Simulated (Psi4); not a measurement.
**SeF (Selenium monofluoride): UMP2/def2-SVP (Cholesky decomposition, density fitting for correlation, cholesky tolerance 1e-05, sweep point 7)**

What is the vertical electron affinity of SeF (Selenium monofluoride) at UMP2/def2-SVP (Cholesky decomposition, density fitting for correlation, cholesky tolerance 1e-05, sweep point 7)? 

Program for the calculation: Psi4 1.11.

4 further runs of the same task are left out: 2 for a known fault of the program, 2 set aside as unsound or not needed.

## 1. Starting point

The species is SeF (2 atoms), meant as a doublet with charge 0. SMILES: `F[Se]`. Geometry: relaxed at PBE0-D4/def2-TZVP.

Bond lengths: F1–Se2 1.737 Å.

## 2. The energy at UMP2/def2-SVP (Cholesky decomposition, density fitting for correlation, cholesky tolerance 1e-05, sweep point 7)

Input file calc.inp:

```
memory 1.6 GB

molecule mol {
  0 2
  F      0.000000     0.000000     0.035070
  Se     0.000000     0.000000     1.772540
  units angstrom
  symmetry c1
}

set basis def2-SVP
set reference uhf
set puream true
set scf_type cd
set num_frozen_docc 10
set cholesky_tolerance 1e-05
set maxiter 100

energy('mp2')
print_variables()
```

Started as:

```bash
$ psi4 -n 1 calc.inp calc.out
```

calc.out:

```text
Psi4 1.11 release

   => Loading Basis Set <=

    Name: DEF2-SVP
    Role: ORBITAL
    Keyword: BASIS

         ---------------------------------------------------------
                                   SCF
                              UHF Reference
                        1 Threads,   1525 MiB Core
         ---------------------------------------------------------

  ==> Geometry <==

    Molecular point group: c1
    Full point group: C_inf_v

    Geometry (in Angstrom), charge = 0, multiplicity = 2:

       Center              X                  Y                   Z               Mass
    ------------   -----------------  -----------------  -----------------  -----------------
         F            0.000000000000     0.000000000000    -1.403757412586    18.998403162730
         SE           0.000000000000     0.000000000000     0.333712587414    79.916521800000

  Running in c1 symmetry.

  Rotational constants: A = ************  B =      0.36381  C =      0.36381 [cm^-1]
  Rotational constants: A = ************  B =  10906.63358  C =  10906.63358 [MHz]
  Nuclear repulsion =   93.197710731707588

  Charge       = 0
  Multiplicity = 2
  Electrons    = 43
  Nalpha       = 22
  Nbeta        = 21

  ==> Algorithm <==

  SCF Algorithm Type is CD.
  DIIS enabled.
  MOM disabled.
  Fractional occupation disabled.
  Guess Type is SAD.
  Energy threshold   = 1.00e-08
  Density threshold  = 1.00e-08
  Integral threshold = 1.00e-12

  ==> Primary Basis <==

  Basis Set: DEF2-SVP
    Blend: DEF2-SVP
    Number of shells: 18
    Number of basis functions: 46
    Number of Cartesian functions: 50
    Spherical Harmonics?: true
    Max angular momentum: 2

  ==> Integral Setup <==

  ==> CDJK: Cholesky-decomposed J/K Matrices <==

    J tasked:                     Yes
    K tasked:                     Yes
    wK tasked:                     No
    Integrals threads:              1
    Memory [MiB]:                1144
    Algorithm:                   Core
    Integral Cache:              NONE
    Schwarz Cutoff:             1E-12
    Cholesky tolerance:      1.00E-05
    No. Cholesky vectors:         272

  Minimum eigenvalue in the overlap matrix is 4.7448471065E-02.
  Reciprocal condition number of the overlap matrix is 1.6560382666E-02.
    Using symmetric orthogonalization.

  ==> Pre-Iterations <==

  SCF Guess: Superposition of Atomic Densities via on-the-fly atomic UHF (no occupation information).

   -------------------------
    Irrep   Nso     Nmo
   -------------------------
     A         46      46
   -------------------------
    Total      46      46
   -------------------------

  ==> Iterations <==

                        Total Energy        Delta E     RMS |[F,P]|

   @UHF iter SAD: -2495.38828989925196   -2.49539e+03   0.00000e+00
   @UHF iter   1: -2498.49860608372137   -3.11032e+00   3.16407e-02 ADIIS/DIIS
   @UHF iter   2: -2498.77110095900480   -2.72495e-01   1.67479e-02 ADIIS/DIIS
   @UHF iter   3: -2498.85139864125949   -8.02977e-02   1.58362e-03 ADIIS/DIIS
   @UHF iter   4: -2498.85295519644114   -1.55656e-03   4.84597e-04 ADIIS/DIIS
   @UHF iter   5: -2498.85325589784406   -3.00701e-04   1.35054e-04 ADIIS/DIIS
   @UHF iter   6: -2498.85332936591476   -7.34681e-05   5.90308e-05 DIIS
   @UHF iter   7: -2498.85334381133407   -1.44454e-05   1.68847e-05 DIIS
   @UHF iter   8: -2498.85334477763081   -9.66297e-07   4.39330e-06 DIIS
   @UHF iter   9: -2498.85334482402777   -4.63970e-08   8.85236e-07 DIIS
   @UHF iter  10: -2498.85334482640610   -2.37833e-09   2.74322e-07 DIIS
   @UHF iter  11: -2498.85334482670442   -2.98314e-10   1.00566e-07 DIIS
   @UHF iter  12: -2498.85334482675626   -5.18412e-11   4.87721e-08 DIIS
   @UHF iter  13: -2498.85334482677081   -1.45519e-11   2.68663e-08 DIIS
   @UHF iter  14: -2498.85334482677672   -5.91172e-12   1.10285e-08 DIIS
   @UHF iter  15: -2498.85334482677808   -1.36424e-12   3.01315e-09 DIIS
  Energy and wave function converged.

  ==> Post-Iterations <==

   @Spin Contamination Metric:   9.396636904E-03
   @S^2 Expected:                7.500000000E-01
   @S^2 Observed:                7.593966369E-01
   @S   Expected:                5.000000000E-01
   @S   Observed:                5.000000000E-01

    Orbital Energies [Eh]
    ---------------------

    Alpha Occupied:

       1A   -460.869082     2A    -60.694258     3A    -54.314027
       4A    -54.310631     5A    -54.307723     6A    -26.293073
       7A     -8.978319     8A     -6.721530     9A     -6.714551
      10A     -6.699781    11A     -2.710236    12A     -2.708106
      13A     -2.693001    14A     -2.690596    15A     -2.686659
      16A     -1.560870    17A     -0.932167    18A     -0.684899
      19A     -0.673244    20A     -0.634049    21A     -0.439920
      22A     -0.381216

    Alpha Virtual:

      23A      0.081061    24A      0.365658    25A      0.605451
      26A      0.605458    27A      0.617151    28A      0.656208
      29A      0.663444    30A      0.673746    31A      0.704410
      32A      0.877392    33A      1.506015    34A      1.533875
      35A      1.542753    36A      1.988972    37A      3.331805
      38A      3.350539    39A      3.394849    40A      3.396028
      41A      3.488956    42A      3.493011    43A      3.528138
      44A      3.629170    45A      3.647507    46A      3.750468

    Beta Occupied:

       1A   -460.865418     2A    -60.692533     3A    -54.309851
       4A    -54.306838     5A    -54.304726     6A    -26.289151
       7A     -8.971316     8A     -6.713279     9A     -6.698004
      10A     -6.696978    11A     -2.704670    12A     -2.701328
      13A     -2.692719    14A     -2.683650    15A     -2.682570
      16A     -1.550363    17A     -0.857489    18A     -0.669154
      19A     -0.641853    20A     -0.611322    21A     -0.361837

    Beta Virtual:

      22A     -0.006089    23A      0.102993    24A      0.384426
      25A      0.664962    26A      0.677854    27A      0.678821
      28A      0.680535    29A      0.689643    30A      0.709926
      31A      0.738861    32A      0.899339    33A      1.508649
      34A      1.544587    35A      1.550990    36A      1.991812
      37A      3.348685    38A      3.352204    39A      3.412442
      40A      3.412582    41A      3.507132    42A      3.507758
      43A      3.533354    44A      3.643016    45A      3.649087
      46A      3.754876

    Final Occupation by Irrep:
              A
    DOCC [    21 ]
    SOCC [     1 ]
    NA   [    22 ]
    NB   [    21 ]

  @UHF Final Energy: -2498.85334482677808

   => Energetics <=

    Nuclear Repulsion Energy =             93.1977107317075877
    One-Electron Energy =               -3667.3991228509344182
    Two-Electron Energy =                1075.3480672924490591
    Total Energy =                      -2498.8533448267780841

  UHF NO Occupations:
  HONO-2 :   20  A 1.9997691
  HONO-1 :   21  A 1.9956756
  HONO-0 :   22  A 1.0000000
  LUNO+0 :   23  A 0.0043244
  LUNO+1 :   24  A 0.0002309
  LUNO+2 :   25  A 0.0000720
  LUNO+3 :   26  A 0.0000506

Computation Completed

Properties will be evaluated at   0.000000,   0.000000,   0.000000 [a0]

Properties computed using the SCF density matrix

 Multipole Moments:

 ------------------------------------------------------------------------------------
     Multipole            Electronic (a.u.)      Nuclear  (a.u.)        Total (a.u.)
 ------------------------------------------------------------------------------------

 L = 1.  Multiply by 2.5417464519 to convert [e a0] to [Debye]
 Dipole X            :         -0.0000000            0.0000000           -0.0000000
 Dipole Y            :          0.0000000            0.0000000            0.0000000
 Dipole Z            :          3.2789924           -2.4331901            0.8458023
 Magnitude           :                                                    0.8458023

 ------------------------------------------------------------------------------------

	total time  =          2 seconds =       0.03 minutes

  //>>>>>>>>>>>>>>>>>>>>>>>>>>>>>>>>>>>//
  //               DFMP2               //
  //<<<<<<<<<<<<<<<<<<<<<<<<<<<<<<<<<<<//

   => Loading Basis Set <=

    Name: (DEF2-SVP AUX)
    Role: RIFIT
    Keyword: DF_BASIS_MP2

	 --------------------------------------------------------
	                          DF-MP2
	      2nd-Order Density-Fitted Moller-Plesset Theory
	              UMP2 Wavefunction,   1 Threads

	 --------------------------------------------------------

	 --------------------------------------------------------
	                 NBF =    46, NAUX =   175
	 --------------------------------------------------------
	   CLASS    FOCC     OCC    AOCC    AVIR     VIR    FVIR
	   ALPHA      10      22      12      24      24       0
	    BETA      10      21      11      25      25       0
	 --------------------------------------------------------

	-----------------------------------------------------------
	 ==================> DF-MP2 Energies <====================
	-----------------------------------------------------------
	 Reference Energy          =   -2498.8533448267780841 [Eh]
	 Singles Energy            =      -0.0000000000000000 [Eh]
	 Same-Spin Energy          =      -0.1173169323257924 [Eh]
	 Opposite-Spin Energy      =      -0.2782516898121919 [Eh]
	 Correlation Energy        =      -0.3955686221379844 [Eh]
	 Total Energy              =   -2499.2489134489160278 [Eh]
	-----------------------------------------------------------
	 ================> DF-SCS-MP2 Energies <==================
	-----------------------------------------------------------
	 SCS Same-Spin Scale       =       0.3333333333333333 [-]
	 SCS Opposite-Spin Scale   =       1.2000000000000000 [-]
	 SCS Same-Spin Energy      =      -0.0391056441085975 [Eh]
	 SCS Opposite-Spin Energy  =      -0.3339020277746303 [Eh]
	 SCS Correlation Energy    =      -0.3730076718832278 [Eh]
	 SCS Total Energy          =   -2499.2263524986615266 [Eh]
	-----------------------------------------------------------

	total time  =          0 seconds =       0.00 minutes

  Variable Map:
  ----------------------------------------------------------------------------
  "CURRENT CORRELATION ENERGY"           =>      -0.395568622138
  "CURRENT ENERGY"                       =>   -2499.248913448916
  "CURRENT REFERENCE ENERGY"             =>   -2498.853344826778
  "CUSTOM SCS-MP2 CORRELATION ENERGY"    =>      -0.373007671883
  "CUSTOM SCS-MP2 TOTAL ENERGY"          =>   -2499.226352498662
  "DD SOLVATION ENERGY"                  =>       0.000000000000
  "HF KINETIC ENERGY"                    =>    2498.762706582967
  "HF POTENTIAL ENERGY"                  =>   -4997.616051409746
  "HF TOTAL ENERGY"                      =>   -2498.853344826778
  "HF VIRIAL RATIO"                      =>       2.000036273250
  "MP2 CORRELATION ENERGY"               =>      -0.395568622138
  "MP2 DOUBLES ENERGY"                   =>      -0.395568622138
  "MP2 OPPOSITE-SPIN CORRELATION ENERGY" =>      -0.278251689812
  "MP2 SAME-SPIN CORRELATION ENERGY"     =>      -0.117316932326
  "MP2 SINGLES ENERGY"                   =>      -0.000000000000
  "MP2 TOTAL ENERGY"                     =>   -2499.248913448916
  "NUCLEAR REPULSION ENERGY"             =>      93.197710731708
  "ONE-ELECTRON ENERGY"                  =>   -3667.399122850934
  "PCM POLARIZATION ENERGY"              =>       0.000000000000
  "PE ENERGY"                            =>       0.000000000000
  "SCF ITERATION ENERGY"                 =>   -2498.853344826778
  "SCF ITERATIONS"                       =>      15.000000000000
  "SCF TOTAL ENERGY"                     =>   -2498.853344826778
  "SCS-MP2 CORRELATION ENERGY"           =>      -0.373007671883
  "SCS-MP2 TOTAL ENERGY"                 =>   -2499.226352498662
  "TWO-ELECTRON ENERGY"                  =>    1075.348067292449

  Array Variable Map:
  ----------------------------------------------------------------------------
  "CURRENT DIPOLE"                       =>      -0.000000000005 ... 0.845802341074 1 by 3
  "SCF DIPOLE"                           =>      -0.000000000005 ... 0.845802341074 1 by 3
  "SCF TOTAL ENERGIES"                   =>   -2495.388289899252 ... -2498.853344826778 1 by 16

    Psi4 run time: 0:00:02.55
```

Wall time 4.5 s (1 thread of Intel Xeon at 2.70GHz, shared host); peak memory 0.21 GiB.

(Part 1 of 2 ends here.)
